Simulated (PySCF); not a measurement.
# UHF/x2c-TZVPPall (sfX2C, max memory mb 1860) run of SnH2Cl (SMILES [Cl][SnH2])

What is the vertical doublet–quartet gap of SnH2Cl at UHF/x2c-TZVPPall (sfX2C, max memory mb 1860)? Input form: a Python script.

Program for the calculation: PySCF 2.14.0.

## (1) The molecule

SnH2Cl: 4 atoms, total charge 0, spin state doublet. SMILES: `[Cl][SnH2]`. The shape is that of a PBE0-D4/def2-TZVP optimisation.

Bond lengths: Cl1–Sn2 2.343 Å, Sn2–H3 1.723 Å, Sn2–H4 1.723 Å. Angles: Cl1–Sn2–H3 105.0°, Cl1–Sn2–H4 105.0°, H3–Sn2–H4 111.9°.

## (2) The energy at UHF/x2c-TZVPPall (sfX2C, max memory mb 1860)

input.py

```python
from pyscf import gto

mol = gto.M(
    atom='Cl -1.882600 0.398400 -0.585000; Sn 0.380000 -0.179600 -0.397100; H 0.412500 -1.500000 0.709600; H 1.145500 1.221000 0.252100',
    charge=0,
    verbose=4,
    basis='x2c-tzvppall',
    max_memory=1860,
    spin=1,
)

mf = mol.UHF()
mf = mf.sfx2c1e()
mf.conv_tol = 1e-10
mf.kernel()
if not mf.converged:
    mf = mf.newton().run(mf.mo_coeff, mf.mo_occ)

e_tot = mf.e_tot
print('E = %.10f Eh' % e_tot)
```

Launch:

```bash
$ OMP_NUM_THREADS=1 python input.py
```

Log:

```text
PySCF version 2.14.0

[INPUT] num. atoms = 4
[INPUT] num. electrons = 69
[INPUT] charge = 0
[INPUT] spin (= nelec alpha-beta = 2S) = 1
[INPUT] symmetry False subgroup None
[INPUT] Mole.unit = angstrom
[INPUT] Symbol           X                Y                Z      unit          X                Y                Z       unit  Magmom
[INPUT]  1 Cl    -1.882600000000   0.398400000000  -0.585000000000 AA   -3.557598402106   0.752866888027  -1.105489782871 Bohr   0.0
[INPUT]  2 Sn     0.380000000000  -0.179600000000  -0.397100000000 AA    0.718095927335  -0.339394811972  -0.750410244065 Bohr   0.0
[INPUT]  3 H      0.412500000000  -1.500000000000   0.709600000000 AA    0.779512026383  -2.834589186848   1.340949657991 Bohr   0.0
[INPUT]  4 H      1.145500000000   1.221000000000   0.252100000000 AA    2.164681275689   2.307355598094   0.476399956003 Bohr   0.0

nuclear repulsion = 228.427548592441
number of shells = 14
number of NR pGTOs = 244
number of NR cGTOs = 130
basis = x2c-tzvppall
ecp = {}

[... 81 lines left out ...]
converged SCF energy = -6636.00209065305  <S^2> = 0.75610152  2S+1 = 2.0060922
E = -6636.0020906530 Eh
```

Run time: 9.3 s. Hardware: 1 thread of Intel Xeon Platinum 8488C (Sapphire Rapids), shared host; peak memory 0.45 GiB.

## (3) The quartet, same level

job.py

```python
from pyscf import gto

mol = gto.Mole()
mol.atom = 'Cl -1.882600 0.398400 -0.585000; Sn 0.380000 -0.179600 -0.397100; H 0.412500 -1.500000 0.709600; H 1.145500 1.221000 0.252100'
mol.verbose = 3
mol.basis = 'x2c-tzvppall'
mol.spin = 3
mol.max_memory = 1860
mol.build()

myscf = mol.UHF()
myscf = myscf.x2c()
myscf.conv_tol = 1e-10
myscf.kernel()
if not myscf.converged:
    myscf = myscf.newton().run(myscf.mo_coeff, myscf.mo_occ)

e_tot = myscf.e_tot
print('Final energy', e_tot)
```

Launch:

```bash
$ OMP_NUM_THREADS=1 python job.py
```

Log:

```text
WARN: HOMO 0.0276521637468732 >= LUMO -0.356446566435849

WARN: HOMO -0.17409500819727 >= LUMO -0.202287202774812

WARN: HOMO -0.168900311269525 >= LUMO -0.17848444921492

converged SCF energy = -6635.75486381104  <S^2> = 3.8077946  2S+1 = 4.0287937
Final energy -6635.754863811042
```

It took 13 s on 1 thread of Intel Xeon Platinum 8488C (Sapphire Rapids), shared host; peak memory 0.45 GiB.

## (4) Results


```
                                        quantity           value
                           doublet: total energy  -6636.00209 Eh
                          doublet: dipole moment          2.73 D
     doublet: HOMO energy (highest over α and β)        -9.27 eV
      doublet: LUMO energy (lowest over α and β)        -0.08 eV
                                   doublet: ⟨S²⟩           0.756
                           quartet: total energy  -6635.75486 Eh
                          quartet: dipole moment          1.92 D
     quartet: HOMO energy (highest over α and β)        -4.56 eV
      quartet: LUMO energy (lowest over α and β)        -4.10 eV
                                   quartet: ⟨S²⟩           3.808
vertical energy of the quartet above the doublet        6.727 eV
```

At this shape the quartet lies 6.73 eV (155 kcal/mol) above the doublet. Mulliken charges (quartet) run from -0.33 on Cl1 to +0.23 on Sn2; they depend strongly on the basis.
